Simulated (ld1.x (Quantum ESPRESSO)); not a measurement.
# Pseudopotential generation for caesium: TM, PBE

Do these settings give a usable potential? It is generated, then checked for transferability, scattering, ghosts and hardness.

The numbers are computed with ld1.x (Quantum ESPRESSO) 7.5 (PBE, scalar-relativistic, spin-unpolarised reference atom).

### 1 The atom and the settings

Typed settings, in words:

```
element                 : caesium (Cs, Z = 55)
type                    : norm-conserving Troullier–Martins (Kleinman–Bylander form)
frozen core             : [Kr] 4d10
valence charge          : 9
reference configuration : 5s2 5p6 5d0 6s0 6p0 (charge +1)
partial waves           : 5s (bound): rc 1.95 bohr; 5p (bound): rc 2.35 bohr; 5d (bound, empty): rc 4.15 bohr; 4f channel at 0.3 Ry: rc 3.30 bohr
local potential         : all-electron potential smoothed inside 3.35 bohr (lloc = -1)
core correction         : Bessel-smoothed model core inside 1.50 bohr
```

The outer shells as boxes (Hund's rule for the drawing; the calculation is spin-unpolarised):

```
[Kr] core
4d [↑↓][↑↓][↑↓][↑↓][↑↓]
5s [↑↓]
5p [↑↓][↑↓][↑↓]
5d [  ][  ][  ][  ][  ]
6s [  ]
6p [  ][  ][  ]
```

An earlier all-electron run gives the scale for the radii.

All-electron outer shells of the reference configuration (PBE, scalar-relativistic, ld1.x):

```
shell  level (eV)  outermost node (bohr)  outermost maximum (bohr)
   4p     -166.05                   0.36                      0.67
   4d      -79.49                   0.33                      0.72
   5s      -31.94                   0.82                      1.54
   5p      -18.67                   0.89                      1.79
   6s       -5.64                   2.08                      4.18
   5d       -4.40                   1.05                      2.80
   6p       -3.42                   2.52                      5.23
```

### 2 Generation

Cs.in reads:

```
 &input
   title='Cs', zed=55., rel=1, dft='PBE', iswitch=3,
   config='[Xe] 4f-2 5d0 6s0 6p0',
   nld=4, rlderiv=4.50, eminld=-4.0, emaxld=5.0, deld=0.02
 /
 &inputp
   pseudotype=2, tm=.true., lloc=-1, rcloc=3.35,
   nlcc=.true., new_core_ps=.true., rcore=1.50,
   file_pseudopw='Cs.UPF', file_wfcaegen='ae.wfc', file_wfcncgen='nc.wfc', file_beta='beta', file_chi='chi'
 /
4
5S  1  0   2.00   0.00  1.95  1.95  0.0
5P  2  1   6.00   0.00  2.35  2.35  0.0
5D  3  2   0.00   0.00  4.15  4.15  0.0
4F  4  3  -2.00   0.30  3.30  3.30  0.0
 &test
   configts(1)='5s2 5p6 5d0 6s0 6p0'
 /
```

Run with:

```
ld1.x < Cs.in > Cs.out
```

What the program wrote to Cs.out (without the banner and most projector matrices):

```text
     Program LD1 v.7.5
     --------------------------- All-electron run ----------------------------

     Cs
     scalar relativistic calculation

     atomic number is 55.00
     dft =PBE   lsd =0 sic =0 latt =0  beta=0.20 tr2=1.0E-14
     Exchange-correlation= PBE
                           (   1   4   3   4   0   0   0)
     mesh =1251 r(mesh) = 101.25750 a.u. xmin = -7.00 dx = 0.01250
     1 Ry =  13.60569312 eV, c = 137.03599908

     n l     nl                  e(Ry)          e(Ha)          e(eV)
     1 0     1S 1( 2.00)     -2631.6493     -1315.8246    -35805.4124
     2 0     2S 1( 2.00)      -413.1252      -206.5626     -5620.8540
     2 1     2P 1( 6.00)      -370.6197      -185.3098     -5042.5377
     3 0     3S 1( 2.00)       -86.1921       -43.0961     -1172.7039
     3 1     3P 1( 6.00)       -72.5155       -36.2577      -986.6235
     4 0     4S 1( 2.00)       -16.5767        -8.2883      -225.5371
     4 1     4P 1( 6.00)       -12.2048        -6.1024      -166.0544
     3 2     3D 1(10.00)       -52.4474       -26.2237      -713.5826
     5 0     5S 1( 2.00)        -2.3474        -1.1737       -31.9381
     5 1     5P 1( 6.00)        -1.3722        -0.6861       -18.6700
     4 2     4D 1(10.00)        -5.8423        -2.9212       -79.4887
     5 2     5D 1( 0.00)        -0.3232        -0.1616        -4.3972
     6 0     6S 1( 0.00)        -0.4144        -0.2072        -5.6389
     6 1     6P 1( 0.00)        -0.2514        -0.1257        -3.4210

     final scf error:  3.6E-15 reached in  19 iterations

     Etot =  -15573.583621 Ry,   -7786.791811 Ha, -211889.399574 eV

     Ekin =   16409.058401 Ry,    8204.529200 Ha,  223256.613038 eV
     Encl =  -37666.807118 Ry,  -18833.403559 Ha, -512483.018575 eV
     Eh   =    6067.955813 Ry,    3033.977907 Ha,   82558.744677 eV
     Exc  =    -383.790717 Ry,    -191.895358 Ha,   -5221.738714 eV

     normalization and overlap integrals

     s(1S/1S) =  1.000000  <r> =   0.0261  <r2> =    0.0009  r(max) =   0.0169
     s(2S/2S) =  1.000000  <r> =   0.1121  <r2> =    0.0148  r(max) =   0.0947
     s(2P/2P) =  1.000000  <r> =   0.0982  <r2> =    0.0118  r(max) =   0.0765
     s(3S/3S) =  1.000000  <r> =   0.2990  <r2> =    0.1022  r(max) =   0.2739
     s(3P/3P) =  1.000000  <r> =   0.2970  <r2> =    0.1023  r(max) =   0.2672
     s(4S/4S) =  1.000000  <r> =   0.6947  <r2> =    0.5447  r(max) =   0.6409
     s(4P/4P) =  1.000000  <r> =   0.7394  <r2> =    0.6220  r(max) =   0.6738
     s(3D/3D) =  1.000000  <r> =   0.2736  <r2> =    0.0884  r(max) =   0.2215
     s(5S/5S) =  1.000000  <r> =   1.7385  <r2> =    3.4055  r(max) =   1.5375
     s(5P/5P) =  1.000000  <r> =   2.0710  <r2> =    4.8833  r(max) =   1.7863
     s(4D/4D) =  1.000000  <r> =   0.8366  <r2> =    0.8150  r(max) =   0.7172
     s(5D/5D) =  1.000000  <r> =   3.7119  <r2> =   16.3696  r(max) =   2.8015
     s(6S/6S) =  1.000000  <r> =   4.7085  <r2> =   24.8876  r(max) =   4.1794
     s(6P/6P) =  1.000000  <r> =   6.0590  <r2> =   41.5460  r(max) =   5.2340

     ------------------------ End of All-electron run ------------------------

     --------------------- Generating NC pseudopotential ---------------------

      Generating local potential from pseudized AE potential:
      Matching radius rcloc =   3.3500

      Local pseudo, rcloc= 3.379 Estimated cut-off energy=     2.06 Ry

      Computing core charge for nlcc:

       r > 1.52 : true rho core
      Core charge pseudized with two Bessel functions
      Integrated core pseudo-charge :  10.80

      Wfc   5S  rcut= 1.950  Using Troullier-Martins method

      Wfc   5P  rcut= 2.323  Using Troullier-Martins method

      Wfc   5D  rcut= 4.127  Using Troullier-Martins method

      Wfc   4F  rcut= 3.296  Using Troullier-Martins method

     ------------------- End of pseudopotential generation -------------------

     [... the all-electron block is printed once more ...]


     Computing logarithmic derivative in   4.47692

       Warning: n=2, l=0 expected 1 nodes, found 2
       Setting wfc to zero for this iteration
       (This warning will only be printed once per wavefunction)

     Computing logarithmic derivative in   4.47692
     Computing the partial wave expansion
     R is outside the sphere for l=    0 j= 0.00
     R is outside the sphere for l=    1 j= 0.00
     R is outside the sphere for l=    2 j= 0.00
     R is outside the sphere for l=    3 j= 0.00

     ---------------------- Testing the pseudopotential ----------------------

     Cs
     scalar relativistic calculation

     atomic number is 55.00   valence charge is  9.00
     dft =PBE   lsd =0 sic =0 latt =0  beta=0.20 tr2=1.0E-14
     mesh =1251 r(mesh) = 101.25750 xmin = -7.00 dx = 0.01250

     n l     nl             e AE (Ry)        e PS (Ry)    De AE-PS (Ry)
     1 0     5S   1( 2.00)       -2.34740       -2.34741        0.00001
     2 1     5P   1( 6.00)       -1.37222       -1.37223        0.00000
     3 2     5D   1( 0.00)       -0.32319       -0.32319        0.00000
     2 0     6S   1( 0.00)       -0.41445       -0.41445        0.00000
     3 1     6P   1( 0.00)       -0.25144       -0.25239        0.00095

     eps = 4.6E-16  iter =  6

     Etot =  -15573.583621 Ry,   -7786.791811 Ha, -211889.399574 eV
     Etotps =   -59.781113 Ry,     -29.890556 Ha,    -813.363477 eV

     Ekin =       9.812806 Ry,       4.906403 Ha,     133.510028 eV
     Encl =     -68.447031 Ry,     -34.223515 Ha,    -931.269295 eV
     Ehrt =      28.927522 Ry,      14.463761 Ha,     393.578982 eV
     Ecxc =     -26.829100 Ry,     -13.414550 Ha,    -365.028505 eV
     (Ecc =     -19.324230 Ry,      -9.662115 Ha,    -262.919544 eV)
     Epseu=      -3.245310 Ry,      -1.622655 Ha,     -44.154687 eV

     ---------------------- End of pseudopotential test ----------------------
```

It took 2.7 s on 1 thread of Neoverse-V2, shared host. This counts the later configuration tests of the new file too.

All-electron and pseudo partial waves u(r) = r·R(r), from the program's wave files:

```
r (bohr)    5d AE   5d PS
   0.208   0.1213  0.0014
   0.415  -0.1067  0.0108
   0.622  -0.2120  0.0346
   0.830  -0.1454  0.0761
   1.038  -0.0102  0.1348
   1.245   0.1302  0.2058
   1.453   0.2530  0.2830
   1.660   0.3506  0.3579
   1.868   0.4243  0.4240
   2.075   0.4763  0.4761
   2.282   0.5105  0.5128
   2.490   0.5307  0.5347
   2.698   0.5397  0.5440
   2.905   0.5403  0.5436
   3.113   0.5345  0.5366
   3.320   0.5242  0.5251
   3.528   0.5103  0.5106
   3.735   0.4940  0.4940
   3.943   0.4755  0.4755
   4.150   0.4556  0.4556
   4.358   0.4344  0.4344
   4.565   0.4124  0.4124
   4.773   0.3899  0.3899
   4.980   0.3674  0.3674
   5.188   0.3449  0.3449
   5.395   0.3229  0.3229
```

### 3 Configuration tests

Cs.test.in reads:

```
 &input
   title='Cs', zed=55., rel=1, dft='PBE', iswitch=2,
   config='[Xe] 4f-2 5d0 6s0 6p0'
 /
 &test
   file_pseudo='Cs.UPF', nconf=8,
   configts(1)='5s2 5p6 5d0 6s0 6p0',
   configts(2)='5s2 5p6 5d0 6s1 6p0',
   configts(3)='5s2 5p6 5d0 6s0.5 6p0',
   configts(4)='5s2 5p6 5d0 6s0 6p1',
   configts(5)='5s2 5p5 5d0 6s1 6p0',
   configts(6)='5s1 5p6 5d0 6s1 6p0',
   configts(7)='5s2 5p6 5d0.5 6s0.5 6p0',
   configts(8)='5s2 5p6 5d1 6s0 6p0'
 /
```

Run with:

```
ld1.x < Cs.test.in > Cs.test.out
```

Cs.test.out, the pseudopotential blocks, each with the warnings that came before it:

```text
     Warning: n=2, l=0 expected 1 nodes, found 2
     ---------------------- Testing the pseudopotential ----------------------

     Cs
     scalar relativistic calculation

     atomic number is 55.00   valence charge is  9.00
     dft =PBE   lsd =0 sic =0 latt =0  beta=0.20 tr2=1.0E-14
     mesh =1251 r(mesh) = 101.25750 xmin = -7.00 dx = 0.01250

     n l     nl             e AE (Ry)        e PS (Ry)    De AE-PS (Ry)
     1 0     5S   1( 2.00)       -2.34740       -2.34741        0.00001
     2 1     5P   1( 6.00)       -1.37222       -1.37223        0.00000
     3 2     5D   1( 0.00)       -0.32319       -0.32319       -0.00000
     2 0     6S   1( 0.00)       -0.41445       -0.41445        0.00000
     3 1     6P   1( 0.00)       -0.25144       -0.25239        0.00095

     eps = 8.4E-15  iter =  4

     Etot =  -15573.583621 Ry,   -7786.791811 Ha, -211889.399574 eV
     Etotps =   -59.781113 Ry,     -29.890557 Ha,    -813.363479 eV

     Ekin =       9.812806 Ry,       4.906403 Ha,     133.510030 eV
     Encl =     -68.447031 Ry,     -34.223516 Ha,    -931.269300 eV
     Ehrt =      28.927522 Ry,      14.463761 Ha,     393.578986 eV
     Ecxc =     -26.829100 Ry,     -13.414550 Ha,    -365.028506 eV
     (Ecc =     -19.324230 Ry,      -9.662115 Ha,    -262.919544 eV)
     Epseu=      -3.245310 Ry,      -1.622655 Ha,     -44.154688 eV

     ---------------------- End of pseudopotential test ----------------------

     BEWARE! Errors in PS-KS equations
     Warning: n=1, l=0 expected 0 nodes, found 1
     Warning: n=2, l=1 expected 0 nodes, found 1
     Warning: n=3, l=2 expected 0 nodes, found 1
     ---------------------- Testing the pseudopotential ----------------------

     Cs
     [...]
     n l     nl             e AE (Ry)        e PS (Ry)    De AE-PS (Ry)
     1 0     5S   1( 2.00)       -1.96474       -2.34741        0.38268  !
     2 1     5P   1( 6.00)       -0.99354       -1.37223        0.37869  !
     3 2     5D   1( 0.00)       -0.02820       -0.02820        0.00000
     2 0     6S   1( 1.00)       -0.15333       -0.15333        0.00000
     3 1     6P   1( 0.00)       -0.05427       -0.05768        0.00341

     eps = 5.9E-15  iter = 79

     Etot =  -15573.867606 Ry,   -7786.933803 Ha, -211893.263388 eV
     Etotps =   -59.934444 Ry,     -29.967222 Ha,    -815.449647 eV
     dEtot_ae =      -0.283985 Ry
     dEtot_ps =      -0.153331 Ry,   Delta E=      -0.130655 Ry

     [...]
     ---------------------- End of pseudopotential test ----------------------

     BEWARE! Errors in PS-KS equations
     ---------------------- Testing the pseudopotential ----------------------

     Cs
     [...]
     n l     nl             e AE (Ry)        e PS (Ry)    De AE-PS (Ry)
     1 0     5S   1( 2.00)       -2.14318       -2.34741        0.20424  !
     2 1     5P   1( 6.00)       -1.17062       -1.37223        0.20161  !
     3 2     5D   1( 0.00)       -0.16437       -0.21368        0.04931  !
     2 0     6S   1( 0.50)       -0.28179       -0.28179        0.00000
     3 1     6P   1( 0.00)       -0.15685       -0.10023       -0.05661  !

     eps = 2.5E-15  iter = 42

     Etot =  -15573.759516 Ry,   -7786.879758 Ha, -211891.792741 eV
     Etotps =   -59.922007 Ry,     -29.961004 Ha,    -815.280444 eV
     dEtot_ae =      -0.175895 Ry
     dEtot_ps =      -0.140894 Ry,   Delta E=      -0.035000 Ry

     [...]
     ---------------------- End of pseudopotential test ----------------------

     ---------------------- Testing the pseudopotential ----------------------

     Cs
     [...]
     n l     nl             e AE (Ry)        e PS (Ry)    De AE-PS (Ry)
     1 0     5S   1( 2.00)       -2.05745       -2.05674       -0.00071
     2 1     5P   1( 6.00)       -1.08389       -1.08320       -0.00069
     3 2     5D   1( 0.00)       -0.08136       -0.08098       -0.00038
     2 0     6S   1( 0.00)       -0.19841       -0.19841        0.00000
     3 1     6P   1( 1.00)       -0.09521       -0.09525        0.00003

     eps = 7.5E-15  iter = 14

     Etot =  -15573.766826 Ry,   -7786.883413 Ha, -211891.892202 eV
     Etotps =   -59.964615 Ry,     -29.982308 Ha,    -815.860154 eV
     dEtot_ae =      -0.183205 Ry
     dEtot_ps =      -0.183502 Ry,   Delta E=       0.000297 Ry

     [...]
     ---------------------- End of pseudopotential test ----------------------

     BEWARE! Errors in PS-KS equations
     Warning: n=3, l=1 expected 1 nodes, found 3
     ---------------------- Testing the pseudopotential ----------------------

     Cs
     [...]
     n l     nl             e AE (Ry)        e PS (Ry)    De AE-PS (Ry)
     1 0     5S   1( 2.00)       -2.66063       -2.55747       -0.10316  !
     2 1     5P   1( 5.00)       -1.64993       -0.12156       -1.52836  !
     3 2     5D   1( 0.00)       -0.49502       -0.49502        0.00000
     2 0     6S   1( 1.00)       -0.54009       -0.04861       -0.49149  !
     3 1     6P   1( 0.00)       -0.35818       -0.35818        0.00000

     eps = 1.4E-15  iter = 64

     Etot =  -15572.554573 Ry,   -7786.277286 Ha, -211875.398656 eV
     Etotps =   -25.095610 Ry,     -12.547805 Ha,    -341.443165 eV
     dEtot_ae =       1.029048 Ry
     dEtot_ps =      34.685503 Ry,   Delta E=     -33.656455 Ry

     [...]
     ---------------------- End of pseudopotential test ----------------------

     BEWARE! Errors in PS-KS equations
     ---------------------- Testing the pseudopotential ----------------------

     Cs
     [...]
     n l     nl             e AE (Ry)        e PS (Ry)    De AE-PS (Ry)
     1 0     5S   1( 1.00)       -2.71067       -3.17957        0.46890  !
     2 1     5P   1( 6.00)       -1.69013       -2.15185        0.46172  !
     3 2     5D   1( 0.00)       -0.51152       -0.51152        0.00000
     2 0     6S   1( 1.00)       -0.54515       -0.54515        0.00000
     3 1     6P   1( 0.00)       -0.36024       -0.30662       -0.05362  !

     eps = 8.7E-15  iter = 33

     Etot =  -15571.538964 Ry,   -7785.769482 Ha, -211861.580603 eV
     Etotps =   -57.568264 Ry,     -28.784132 Ha,    -783.256133 eV
     dEtot_ae =       2.044657 Ry
     dEtot_ps =       2.212849 Ry,   Delta E=      -0.168193 Ry

     [...]
     ---------------------- End of pseudopotential test ----------------------

     BEWARE! Errors in PS-KS equations
     ---------------------- Testing the pseudopotential ----------------------

     Cs
     [...]
     n l     nl             e AE (Ry)        e PS (Ry)    De AE-PS (Ry)
     1 0     5S   1( 2.00)       -1.96788       -2.40183        0.43395  !
     2 1     5P   1( 6.00)       -0.99774       -0.00782       -0.98992  !
     3 2     5D   1( 0.50)       -0.03437       -0.00001       -0.03436  !
     2 0     6S   1( 0.50)       -0.15736       -0.00038       -0.15698  !
     3 1     6P   1( 0.00)       -0.06101       -0.06101        0.00000

     eps = 2.0E-15  iter = 43

     Etot =  -15573.805662 Ry,   -7786.902831 Ha, -211892.420588 eV
     Etotps =   -24.175029 Ry,     -12.087514 Ha,    -328.918019 eV
     dEtot_ae =      -0.222040 Ry
     dEtot_ps =      35.606085 Ry,   Delta E=     -35.828125 Ry

     [...]
     ---------------------- End of pseudopotential test ----------------------

     ---------------------- Testing the pseudopotential ----------------------

     Cs
     [...]
     n l     nl             e AE (Ry)        e PS (Ry)    De AE-PS (Ry)
     1 0     5S   1( 2.00)       -1.97519       -1.97583        0.00063
     2 1     5P   1( 6.00)       -1.00592       -1.00622        0.00030
     3 2     5D   1( 1.00)       -0.04236       -0.04236       -0.00000
     2 0     6S   1( 0.00)       -0.16297       -0.16297        0.00000
     3 1     6P   1( 0.00)       -0.06929       -0.06949        0.00021

     eps = 3.3E-15  iter =  9

     Etot =  -15573.744747 Ry,   -7786.872374 Ha, -211891.591804 eV
     Etotps =   -59.942168 Ry,     -29.971084 Ha,    -815.554739 eV
     dEtot_ae =      -0.161126 Ry
     dEtot_ps =      -0.161055 Ry,   Delta E=      -0.000071 Ry

     [...]
     ---------------------- End of pseudopotential test ----------------------
```

5 tests gave no usable energy difference (5s2 5p6 5d0 6s1 6p0; 5s2 5p6 5d0 6s0.5 6p0; 5s2 5p5 5d0 6s1 6p0; 5s1 5p6 5d0 6s1 6p0; others).

The tests as a table, with energies relative to 5s2 5p6 5d0 6s0 6p0.

| valence configuration | charge | ΔE all-electron (eV) | error AE − PS (meV) |
| --- | --- | --- | --- |
| 5s2 5p6 5d0 6s0 6p1 | 0 | -2.493 | +4.0 |
| 5s2 5p6 5d1 6s0 6p0 | 0 | -2.192 | -1.0 |

### 4 Scattering by logarithmic derivatives

Taken from the files of the generation run. The phase is arctan(r·u′/u) with u = r·R, unwrapped, with energies in Ry. A pole is an energy at which the radial function vanishes at the test radius. The pseudo phase is shifted by a multiple of π to meet the all-electron one at the reference energy. Levels narrower than the energy grid can be missing from the poles. The last column is the largest difference on the grid between −1 and +1 Ry.

| channel | radius (bohr) | reference (Ry) | poles AE | poles PS | window around the reference with phases within 0.05 rad (Ry) | largest difference near zero (rad) |
| --- | --- | --- | --- | --- | --- | --- |
| s | 4.48 | -2.35 | -2.35, 0.39, 3.62 | -2.35, -1.53, 0.81, 4.71 | below -1.6 | 3.074 |
| p | 4.48 | -1.37 | -1.34, 0.99, 4.39 | -1.34, 0.94, 3.69 | below 1.7 | 0.033 |
| d | 4.48 | -0.32 | -0.05, 2.17 | -0.05, 2.19 | below 0.8 | 0.040 |
| f | 4.48 | 0.30 | 0.30, 1.51, 4.02 | 0.30, 1.80 | 0.2 to 0.5 | 0.373 |

Phases (rad) along the scan:

```
E (Ry)    s AE     s PS    f AE    f PS
 -4.00   1.448    1.448   1.459   1.459
 -3.52   1.437    1.437   1.452   1.452
 -3.04   1.423    1.423   1.443   1.443
 -2.56   1.400    1.400   1.431   1.431
 -2.08  -1.752   -1.753   1.416   1.416
 -1.60  -1.800   -1.858   1.395   1.395
 -1.12  -1.896   -5.002   1.362   1.362
 -0.64  -2.330   -5.254   1.298   1.300
 -0.16  -4.377   -7.017   1.090   1.098
  0.32  -4.692   -7.712  -1.616  -1.616
  0.80  -4.812   -7.852  -3.920  -3.546
  1.28  -4.967   -7.935  -4.632  -4.558
  1.76  -5.854   -8.036  -4.780  -4.704
  2.24  -7.547   -8.322  -4.983  -4.791
  2.72  -7.742  -10.262  -7.060  -4.906
  3.20  -7.814  -10.792  -7.707  -5.357
  3.68  -7.859  -10.903  -7.811  -7.409
  4.16  -7.899  -10.956  -7.869  -7.700
  4.64  -7.949  -10.991  -7.925  -7.783
```

### 5 Cutoff and ghost test in a Bessel basis

This step uses the generator's waves and projectors in a separate script. Basis: spherical Bessel functions vanishing at 20 bohr, q² up to the cutoff; potential fixed at the reference.

All-electron valence levels (Ry): 5s -2.3474, 6s -0.4144, 5p -1.3722, 6p -0.2514, 5d -0.3232. The lowest levels of each channel (Ry) by cutoff; the last column sums, over occupied levels, occupation times the distance from the level at 400 Ry. A positive value at high cutoff is not a bound level.

```
cutoff (Ry)     s #1     s #2     s #3     p #1     p #2     d #1     f #1  Σ f·Δε (mRy)
          8  -2.2900  -0.9426  -0.2717  -1.3554  -0.2517  -0.3226  -0.0497         215.4
         15  -2.3315  -1.4614  -0.3440  -1.3677  -0.2521  -0.3232  -0.0501          58.7
         25  -2.3367  -1.4926  -0.3468  -1.3716  -0.2523  -0.3232  -0.0510          25.0
         35  -2.3453  -1.5341  -0.3501  -1.3721  -0.2524  -0.3232  -0.0512           5.1
         50  -2.3468  -1.5409  -0.3506  -1.3722  -0.2524  -0.3232  -0.0512           1.3
         55  -2.3470  -1.5416  -0.3507  -1.3722  -0.2524  -0.3232  -0.0512           1.0
         70  -2.3474  -1.5433  -0.3508  -1.3722  -0.2524  -0.3232  -0.0512           0.1
        400  -2.3474  -1.5436  -0.3508  -1.3722  -0.2524  -0.3232  -0.0512           0.0
```

The sum stays within 10 mRy from 35 Ry and within 1 mRy from 55 Ry. The sum leaves out empty levels, which can need more. Ghost test: ghost state, bound below the all-electron valence or empty levels of the same l: s at -21.0 eV.

### 6 What came out

| quantity | value |
| --- | --- |
| cutoffs for 10 and 1 mRy, occupied levels | 35 Ry and 55 Ry |
| bound ghosts | s at -21.00 eV |
| largest test error (AE − PS) | +4.0 meV, for 5s2 5p6 5d0 6s0 6p1 (5 tests unsolved) |
| largest phase difference near zero energy, channels read | 3.074 rad |

What this shows: It has a bound ghost (s), a state that the atom doesn't have, and that rules the file out. By total energies transferability is very good where solved: the largest error is 4.0 meV on 2.5 eV, for 5s2 5p6 5d0 6s0 6p1. Atomic tests can pass in spite of a ghost, since they solve only for the levels asked. Of the tests 5 gave no usable energy difference, which is a warning in itself. The potential is soft on the atom at that tolerance: the looser tolerance needs 35 Ry. The slowest occupied level is 5s: taken alone it needs 40 Ry to come within 1 mRy, against 21 Ry for 5p. Of the channels read, s scatters worst near zero energy, by up to 3.07 rad. A step near π is an extra or missing state, not a misfit of shape. The pseudo curves have a pole with no partner nearby in the atom's: s at -1.53 Ry.
